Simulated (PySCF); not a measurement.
# C₃H₇FO₃S: runs on many settings, part 2 of 2

PySCF 2.14.0. Atoms count from 0. Earlier steps stand in the parts before.

### 5 Spin-spin couplings: revPBE/aug-cc-pVDZ

The job: settings as JSON, then the geometry in Å.

```
{"job": {"kind": "j", "xc": "revPBE", "basis": "aug-cc-pVDZ", "scf": {"guess": "1e", "max_cycle": 81}}, "charge": 2, "multiplicity": 1}
C     -2.141874     0.337135    -0.202094
O     -1.112627     0.626938     0.734806
C     -0.402174    -0.460664     1.149566
F      0.199562    -0.157653     2.323138
S      1.001684    -0.778912    -0.049988
C      1.989180     0.726659     0.100514
O      1.756816    -1.916311     0.386848
O      0.412706    -0.833923    -1.361816
H     -2.853067    -0.381360     0.216304
H     -2.640810     1.285543    -0.386216
H     -1.718631    -0.055520    -1.129044
H     -0.996376    -1.376775     1.282212
H      2.405358     0.748123     1.098487
H      2.769728     0.681582    -0.648118
H      1.326111     1.563130    -0.076100
```

Level: revPBE/aug-cc-pVDZ indirect spin-spin coupling, non-relativistic, gas phase.

Output:

```text
final grid: 128208 points
cycle   1  E = -458.0673600919  dE =  2.894e+02  |g| = 1.919e+01  |ddm| = 3.904e+02
cycle   2  E = -674.7986726882  dE = -2.167e+02  |g| = 1.300e+01  |ddm| = 4.245e+02
cycle   3  E = -708.5871153733  dE = -3.379e+01  |g| = 1.791e+01  |ddm| = 2.635e+02
cycle   4  E = -823.0182954221  dE = -1.144e+02  |g| = 5.935e+00  |ddm| = 4.589e+01
cycle   5  E = -739.2780455530  dE =  8.374e+01  |g| = 1.418e+01  |ddm| = 4.480e+01
cycle   6  E = -793.0787238399  dE = -5.380e+01  |g| = 1.029e+01  |ddm| = 2.735e+01
cycle   7  E = -817.6886390590  dE = -2.461e+01  |g| = 7.513e+00  |ddm| = 1.229e+01
cycle   8  E = -836.3769373506  dE = -1.869e+01  |g| = 3.903e+00  |ddm| = 1.073e+01
cycle   9  E = -838.8963521162  dE = -2.519e+00  |g| = 2.635e+00  |ddm| = 6.679e+00
cycle  10  E = -838.1833249703  dE =  7.130e-01  |g| = 3.050e+00  |ddm| = 7.095e+00
cycle  11  E = -840.3301655451  dE = -2.147e+00  |g| = 1.573e+00  |ddm| = 5.743e+00
cycle  12  E = -840.6313034975  dE = -3.011e-01  |g| = 1.433e+00  |ddm| = 3.883e+00
cycle  13  E = -840.9981925647  dE = -3.669e-01  |g| = 5.676e-01  |ddm| = 2.400e+00
cycle  14  E = -841.0249601675  dE = -2.677e-02  |g| = 5.232e-01  |ddm| = 1.911e+00
cycle  15  E = -841.0638122890  dE = -3.885e-02  |g| = 3.228e-01  |ddm| = 1.077e+00
cycle  16  E = -841.0786968689  dE = -1.488e-02  |g| = 2.073e-01  |ddm| = 7.763e-01
cycle  17  E = -841.0884959487  dE = -9.799e-03  |g| = 4.012e-02  |ddm| = 3.742e-01
cycle  18  E = -841.0889911057  dE = -4.952e-04  |g| = 1.428e-02  |ddm| = 1.331e-01
cycle  19  E = -841.0890440451  dE = -5.294e-05  |g| = 7.402e-03  |ddm| = 4.728e-02
cycle  20  E = -841.0890607052  dE = -1.666e-05  |g| = 2.008e-03  |ddm| = 1.920e-02
cycle  21  E = -841.0890616240  dE = -9.188e-07  |g| = 5.329e-04  |ddm| = 4.868e-03
cycle  22  E = -841.0890616878  dE = -6.380e-08  |g| = 1.953e-04  |ddm| = 1.185e-03
cycle  23  E = -841.0890616518  dE =  3.599e-08  |g| = 3.966e-04  |ddm| = 1.027e-03
cycle  24  E = -841.0890616956  dE = -4.388e-08  |g| = 4.138e-05  |ddm| = 8.712e-04
cycle  25  E = -841.0890616962  dE = -5.605e-10  |g| = 1.945e-05  |ddm| = 1.336e-04
converged SCF energy = -841.0890616962

Indirect spin-spin couplings (Hz)
  i      j    bonds     total        FC       PSO       DSO        SD
  0 C    1 O    1     20.289     9.088    11.330    -0.129         -
  0 C    2 C    2    -11.333    -9.530    -1.828     0.024         -
  0 C    3 F    3    -21.919    -8.874   -22.229    -0.389     9.573
  0 C    4 S    3      5.599     5.468     0.128     0.003         -
  0 C    5 C    4     -3.916    -3.761    -0.115    -0.041         -
  0 C    6 O    4      3.127     3.924    -0.850     0.053         -
  0 C    7 O    4     -0.906    -0.790    -0.082    -0.034         -
  0 C    8 H    1    187.722   187.388    -0.435     0.768         -
  0 C    9 H    1    169.654   169.504    -0.533     0.683         -
  0 C   10 H    1    182.859   182.252    -0.321     0.929         -
  0 C   11 H    3      7.433     7.523    -0.257     0.166         -
  0 C   12 H    5      4.394     4.560     0.124    -0.290         -
  0 C   13 H    5      0.385     0.482     0.162    -0.258         -
  0 C   14 H    5     -8.047    -8.110     0.033     0.030         -
  1 O    2 C    1     10.591    -3.064    13.847    -0.193         -
  1 O    3 F    2    -36.198   -51.399   109.600    -0.039   -94.359
  1 O    5 C    3    -10.128   -10.718     0.612    -0.021         -
  1 O    8 H    2     57.301    56.623     0.593     0.086         -
  1 O    9 H    2    -16.063   -17.931     1.848     0.019         -
  1 O   10 H    2     64.285    64.549    -0.305     0.041         -
  1 O   11 H    2     20.109    18.932     1.105     0.072         -
  1 O   12 H    4     12.134    11.964     0.153     0.017         -
  1 O   13 H    4      1.043     1.029    -0.120     0.135         -
  1 O   14 H    4    -22.524   -22.139    -0.111    -0.273         -
  2 C    3 F    1   -378.054  -292.966   -65.156     1.206   -21.138
  2 C    4 S    1      1.992     2.149    -0.256     0.099         -
  2 C    5 C    2    -10.658   -10.569    -0.127     0.038         -
  2 C    6 O    2     12.873    12.597     0.273     0.004         -
  2 C    7 O    2      2.306     2.191     0.121    -0.006         -
  2 C    8 H    3     50.221    50.429    -0.402     0.194         -
  2 C    9 H    3     15.477    15.660     0.284    -0.467         -
  2 C   10 H    3     85.699    85.928    -0.424     0.194         -
  2 C   11 H    1    260.708   259.933    -0.820     1.596         -
  2 C   12 H    3      6.503     6.518    -0.103     0.088         -
  2 C   13 H    3      2.507     2.719     0.175    -0.388         -
  2 C   14 H    3    -14.024   -14.080    -0.162     0.219         -
  3 F    4 S    2     22.504    18.840     0.460     0.075     3.129
  3 F    5 C    3      1.396    -5.724    -5.441     0.144    12.418
  3 F    6 O    3    -65.651     7.030   -14.862     0.009   -57.827
  3 F    7 O    3    151.329     3.638    32.318     0.284   115.089
  3 F    8 H    4     56.329    61.981    -2.427    -0.908    -2.318
  3 F    9 H    4    -10.618    -5.831    -1.317    -1.398    -2.071
  3 F   10 H    4     68.937    69.280    -0.755    -1.459     1.871
  3 F   11 H    2     21.011    32.168    -2.574    -0.476    -8.107
  3 F   12 H    4     18.884    15.404    -0.946     1.493     2.932
  3 F   13 H    4     -0.255     5.276     0.380    -1.205    -4.706
  3 F   14 H    4    -21.846   -20.492    -0.082     0.230    -1.501
  4 S    5 C    1      1.433     2.338    -0.976     0.071         -
  4 S    8 H    4    -41.573   -41.563     0.025    -0.035         -
  4 S    9 H    4      3.061     3.057     0.070    -0.067         -
  4 S   10 H    4    -54.835   -54.827    -0.069     0.062         -
  4 S   11 H    2    -13.555   -13.618    -0.000     0.063         -
  4 S   12 H    2     -8.302    -8.287    -0.064     0.050         -
  4 S   13 H    2     -2.717    -2.677    -0.079     0.039         -
  4 S   14 H    2     17.172    17.240    -0.124     0.055         -
  5 C    6 O    2      4.649     7.062    -2.450     0.037         -
  5 C    7 O    2     -2.865    -0.250    -2.648     0.033         -
  5 C    8 H    5     29.292    29.372     0.226    -0.306         -
  5 C    9 H    5     -2.392    -2.303     0.059    -0.147         -
  5 C   10 H    5     37.870    38.011    -0.058    -0.083         -
  5 C   11 H    3     11.070    11.201     0.350    -0.480         -
  5 C   12 H    1    172.912   173.078    -0.984     0.818         -
  5 C   13 H    1    172.481   173.227    -1.516     0.769         -
  5 C   14 H    1    151.916   152.093    -1.032     0.855         -
  6 O    8 H    5    -29.911   -30.038    -0.022     0.148         -
  6 O    9 H    5      0.895     1.095    -0.428     0.228         -
  6 O   10 H    5    -44.737   -44.375    -0.557     0.195         -
  6 O   11 H    3    -16.255   -15.960    -0.282    -0.013         -
  6 O   12 H    3    -18.368   -19.623     1.248     0.007         -
  6 O   13 H    3     -0.009    -0.314     0.217     0.087         -
  6 O   14 H    3     25.612    26.274    -1.044     0.382         -
  7 O    8 H    5     -2.894    -2.600    -0.315     0.021         -
  7 O    9 H    5      1.842     1.981    -0.195     0.055         -
  7 O   10 H    5      3.371     4.455    -0.645    -0.440         -
  7 O   11 H    3      1.284     0.964     0.271     0.049         -
  7 O   12 H    3     11.635    11.799    -0.540     0.377         -
  7 O   13 H    3     -2.023    -1.563    -0.497     0.037         -
  7 O   14 H    3    -15.114   -16.191     1.057     0.020         -
  8 H    9 H    2     32.102    32.691     1.939    -2.528         -
  8 H   10 H    2   -207.891  -207.467     1.737    -2.161         -
  8 H   11 H    4    -52.098   -52.752    -1.452     2.105         -
  8 H   12 H    6    -18.021   -17.633     0.850    -1.239         -
  8 H   13 H    6     -4.441    -4.021     0.890    -1.309         -
  8 H   14 H    6     39.124    39.371     0.726    -0.973         -
  9 H   10 H    2    -17.630   -17.132     1.840    -2.337         -
  9 H   11 H    4     12.693    13.104     1.254    -1.665         -
  9 H   12 H    6      2.041     2.316     0.664    -0.938         -
  9 H   13 H    6     -0.192     0.075     0.594    -0.860         -
  9 H   14 H    6     -3.434    -3.557    -0.121     0.244         -
 10 H   11 H    4    -32.043   -32.281    -0.056     0.294         -
 10 H   12 H    6    -20.271   -19.838     0.695    -1.127         -
 10 H   13 H    6     -6.707    -6.419     0.370    -0.658         -
 10 H   14 H    6     50.259    50.071    -0.337     0.525         -
 11 H   12 H    4    -13.764   -13.193     0.999    -1.570         -
 11 H   13 H    4     -3.333    -2.481     1.232    -2.084         -
 11 H   14 H    4     27.245    27.863     1.069    -1.687         -
 12 H   13 H    2     -8.432    -8.062     1.967    -2.337         -
 12 H   14 H    2     33.726    34.093     1.811    -2.178         -
 13 H   14 H    2    -10.718   -10.349     1.904    -2.274         -
```

It took 1.9 min on 1 thread of Arm Neoverse V1, shared host; peak memory 0.84 GiB.

It converged, yet the result is unsound: the charge was changed to 2, at the geometry of the original; the reference is near a triplet instability, so Fermi-contact and spin-dipole terms are unreliable. Its HOMO lies at -18.98 eV, against -7.63 eV in step 2 (PBE0/6-31G*), a different level, so the two don't compare directly.

### 6 Spin-spin couplings: PBE0/6-31G*

The job, as its differences from that of step 5:

```diff
@@ -1,2 +1,2 @@
-{"job": {"kind": "j", "xc": "revPBE", "basis": "aug-cc-pVDZ", "scf": {"guess": "1e", "max_cycle": 81}}, "charge": 2, "multiplicity": 1}
+{"job": {"kind": "j", "xc": "PBE0", "basis": "6-31G*"}, "charge": 0, "multiplicity": 1}
 C     -2.141874     0.337135    -0.202094
```

Level: PBE0/6-31G* indirect spin-spin coupling, non-relativistic, gas phase.

Output:

```text
coarse grid: 13568 points
cycle   1  E = -841.2693736100  dE =  1.818e+00  |g| = 1.283e+00  |ddm| = 3.884e+00
cycle   2  E = -840.4446051193  dE =  8.248e-01  |g| = 2.449e+00  |ddm| = 3.366e+00
cycle   3  E = -841.5743038685  dE = -1.130e+00  |g| = 1.993e-01  |ddm| = 2.446e+00
cycle   4  E = -841.5806629585  dE = -6.359e-03  |g| = 1.116e-01  |ddm| = 2.986e-01
cycle   5  E = -841.5829613303  dE = -2.298e-03  |g| = 2.546e-02  |ddm| = 1.024e-01
cycle   6  E = -841.5830874345  dE = -1.261e-04  |g| = 7.086e-03  |ddm| = 2.630e-02
cycle   7  E = -841.5830953187  dE = -7.884e-06  |g| = 3.130e-03  |ddm| = 8.341e-03
final grid: 128208 points
cycle   8  E = -841.5175322453  dE = -1.593e-05  |g| = 1.288e-02  |ddm| = 2.561e-02
cycle   9  E = -841.5174881123  dE =  4.413e-05  |g| = 1.980e-02  |ddm| = 2.811e-02
cycle  10  E = -841.5175665867  dE = -7.847e-05  |g| = 2.863e-03  |ddm| = 1.806e-02
cycle  11  E = -841.5175682604  dE = -1.674e-06  |g| = 3.121e-04  |ddm| = 2.587e-03
cycle  12  E = -841.5175682735  dE = -1.310e-08  |g| = 1.834e-04  |ddm| = 4.279e-04
cycle  13  E = -841.5175682797  dE = -6.241e-09  |g| = 3.944e-05  |ddm| = 1.732e-04
cycle  14  E = -841.5175682800  dE = -2.510e-10  |g| = 1.585e-05  |ddm| = 4.877e-05
converged SCF energy = -841.5175682800

Indirect spin-spin couplings (Hz)
  i      j    bonds     total        FC       PSO       DSO        SD
  0 C    1 O    1     10.320    11.899    -1.436    -0.143         -
  0 C    2 C    2     -1.068    -0.914    -0.183     0.030         -
  0 C    3 F    3      4.157     5.062    -1.185    -0.380     0.660
  0 C    4 S    3     -0.250    -0.258     0.005     0.003         -
  0 C    7 O    4     -2.494    -2.533     0.074    -0.035         -
  0 C    8 H    1    146.680   145.706     0.092     0.881         -
  0 C    9 H    1    151.762   150.891     0.037     0.834         -
  0 C   10 H    1    157.280   156.406    -0.065     0.938         -
  0 C   11 H    3      3.788     3.674    -0.074     0.189         -
  1 O    2 C    1     12.860    10.104     2.966    -0.210         -
  1 O    3 F    2    -50.097   -44.375    -3.259    -0.067    -2.395
  1 O    5 C    3     -0.330    -0.266    -0.042    -0.022         -
  1 O    8 H    2     -1.628    -1.132    -0.554     0.058         -
  1 O    9 H    2    -11.404   -10.722    -0.672    -0.010         -
  1 O   10 H    2     -2.003    -1.563    -0.458     0.017         -
  1 O   11 H    2     -1.708    -1.907     0.159     0.040         -
  1 O   14 H    4     -0.361    -0.306     0.219    -0.274         -
  2 C    3 F    1   -236.388  -242.696    -4.346     1.320     9.334
  2 C    4 S    1     12.196    12.415    -0.315     0.096         -
  2 C    5 C    2     10.975    10.917     0.021     0.037         -
  2 C    6 O    2     -2.630    -2.738     0.105     0.003         -
  2 C    7 O    2     -2.208    -2.404     0.203    -0.007         -
  2 C    8 H    3      2.640     2.606    -0.186     0.219         -
  2 C    9 H    3     10.597    10.760     0.292    -0.455         -
  2 C   10 H    3      0.588     0.527    -0.155     0.216         -
  2 C   11 H    1    188.841   187.975    -0.861     1.727         -
  2 C   12 H    3     -1.118    -1.105    -0.111     0.098         -
  2 C   13 H    3      2.134     2.369     0.149    -0.385         -
  2 C   14 H    3     -1.086    -1.146    -0.171     0.231         -
  3 F    4 S    2     23.204    22.761    -1.681     0.078     2.045
  3 F    5 C    3     -1.563    -1.474    -0.055     0.153    -0.186
  3 F    6 O    3      0.634    -0.485     0.655     0.001     0.464
  3 F    7 O    3     -2.928    -0.604     0.556     0.278    -3.157
  3 F    8 H    4     -0.380    -0.245     0.729    -0.862    -0.002
  3 F    9 H    4     -1.087    -0.609     0.725    -1.369     0.166
  3 F   10 H    4     -1.401    -0.037     0.070    -1.421    -0.013
  3 F   11 H    2     41.791    42.783     2.127    -0.272    -2.847
  3 F   12 H    4      3.501     3.479    -1.575     1.531     0.066
  3 F   13 H    4      1.615     2.161     0.648    -1.177    -0.017
  4 S    5 C    1      0.821     1.601    -0.850     0.071         -
  4 S    8 H    4      0.652     0.664     0.022    -0.033         -
  4 S    9 H    4      0.161     0.179     0.047    -0.065         -
  4 S   10 H    4      0.794     0.816    -0.087     0.065         -
  4 S   11 H    2      7.435     7.396    -0.028     0.068         -
  4 S   12 H    2     -1.092    -1.097    -0.054     0.059         -
  4 S   13 H    2     -1.973    -1.918    -0.103     0.048         -
  4 S   14 H    2     -1.028    -1.044    -0.050     0.066         -
  5 C    6 O    2     -0.685    -1.531     0.810     0.036         -
  5 C    7 O    2     -0.925    -1.747     0.791     0.031         -
  5 C   11 H    3      1.828     2.054     0.249    -0.475         -
  5 C   12 H    1    150.596   149.021     0.613     0.961         -
  5 C   13 H    1    154.524   152.987     0.615     0.922         -
  5 C   14 H    1    150.240   148.645     0.619     0.977         -
  6 O   11 H    3      0.212     0.256    -0.026    -0.019         -
  6 O   12 H    3     -0.075    -0.040    -0.029    -0.007         -
  6 O   13 H    3      0.190     0.045     0.067     0.078         -
  6 O   14 H    3     -0.941    -1.484     0.170     0.372         -
  7 O    9 H    5     -0.305    -0.284    -0.072     0.051         -
  7 O   10 H    5      0.286     0.535     0.192    -0.442         -
  7 O   11 H    3      0.223     0.219    -0.037     0.041         -
  7 O   12 H    3     -1.094    -1.617     0.156     0.367         -
  7 O   13 H    3      0.179     0.044     0.107     0.028         -
  7 O   14 H    3     -0.108    -0.070    -0.043     0.005         -
  8 H    9 H    2    -15.493   -14.306     1.175    -2.362         -
  8 H   10 H    2    -12.010   -11.041     1.024    -1.993         -
  8 H   11 H    4      0.843     0.036    -1.373     2.180         -
  8 H   12 H    6     -0.535    -0.005     0.694    -1.224         -
  8 H   13 H    6     -0.600    -0.007     0.702    -1.296         -
  8 H   14 H    6     -0.350     0.000     0.601    -0.952         -
  9 H   10 H    2    -15.077   -13.998     1.107    -2.186         -
  9 H   11 H    4     -0.928    -0.273     0.966    -1.621         -
  9 H   12 H    6     -0.402    -0.001     0.522    -0.923         -
  9 H   13 H    6     -0.418    -0.031     0.458    -0.845         -
 10 H   11 H    4      0.566     0.491    -0.303     0.378         -
 10 H   12 H    6     -0.570    -0.002     0.538    -1.107         -
 10 H   13 H    6     -0.370    -0.017     0.285    -0.638         -
 10 H   14 H    6      0.193    -0.001    -0.366     0.560         -
 11 H   12 H    4     -1.135    -0.408     0.804    -1.531         -
 11 H   13 H    4      0.351     1.428     0.979    -2.056         -
 11 H   14 H    4     -1.119    -0.350     0.875    -1.643         -
 12 H   13 H    2    -16.530   -15.730     1.350    -2.151         -
 12 H   14 H    2    -15.103   -14.341     1.248    -2.009         -
 13 H   14 H    2    -16.772   -15.987     1.320    -2.105         -
```

Run time: 36 s. Hardware: 1 thread of Arm Neoverse V1, shared host; peak memory 0.77 GiB.

The basis is not made for couplings: without tight functions at the nuclei these values are rough.

In short: J(C2,F3) -236.4 Hz, J(C2,H11) 188.8 Hz, J(C0,H8) 151.9 Hz (means over like pairs).

### 7 Results

This closing draws on all 2 parts.

| quantity | value |
| --- | --- |
| largest coupling of the table (PBE0/6-31G*) | 1J(C,F) C2–F3, -236.4 Hz |
| 13C shifts against TMS (PBE0/pcSseg-1) | 123.9, 59.8, 38.1 ppm |
| 1H shifts against TMS (PBE0/pcSseg-1, means over atoms taken as alike) | 5.38, 4.12, 2.62 ppm |
| 17O shifts against H2O (PBE0/pcSseg-1) | 212.7, 204.4, 70.4 ppm |
| 19F shifts against CFCl3 (PBE0/pcSseg-1) | -154.8 ppm |
| 33S shifts against CS2 (PBE0/pcSseg-1) | 325 ppm |
| potential on the surface of density 0.002 e/bohr³, 1st and 99th percentile | -1.63 V and 1.52 V |
| property runs in this session | 5, of which 1 failed and 1 gave unsound results |

Single values in the summary come from the first sound run of each kind (PBE0/6-31G*; PBE0/pcSseg-1), which need not be the best level. In the run at PBE0/6-31G*, the largest coupling of the table is C2–F3, -236.4 Hz, of which the Fermi-contact term gives -242.7 Hz. Couplings across rotatable bonds belong to this one conformer; where others are populated, the observed values are averages. The most deshielded hydrogen is H11 (hydrogen on an sp3 CH bonded to F and O and S), at 5.38 ppm: its carbon carries F and O, which withdraws density. At PBE0/pcSseg-1: Shielding is most anisotropic at S4 (span 276 ppm, paramagnetic term -873 ppm). Couplings from bases without tight functions are rough.
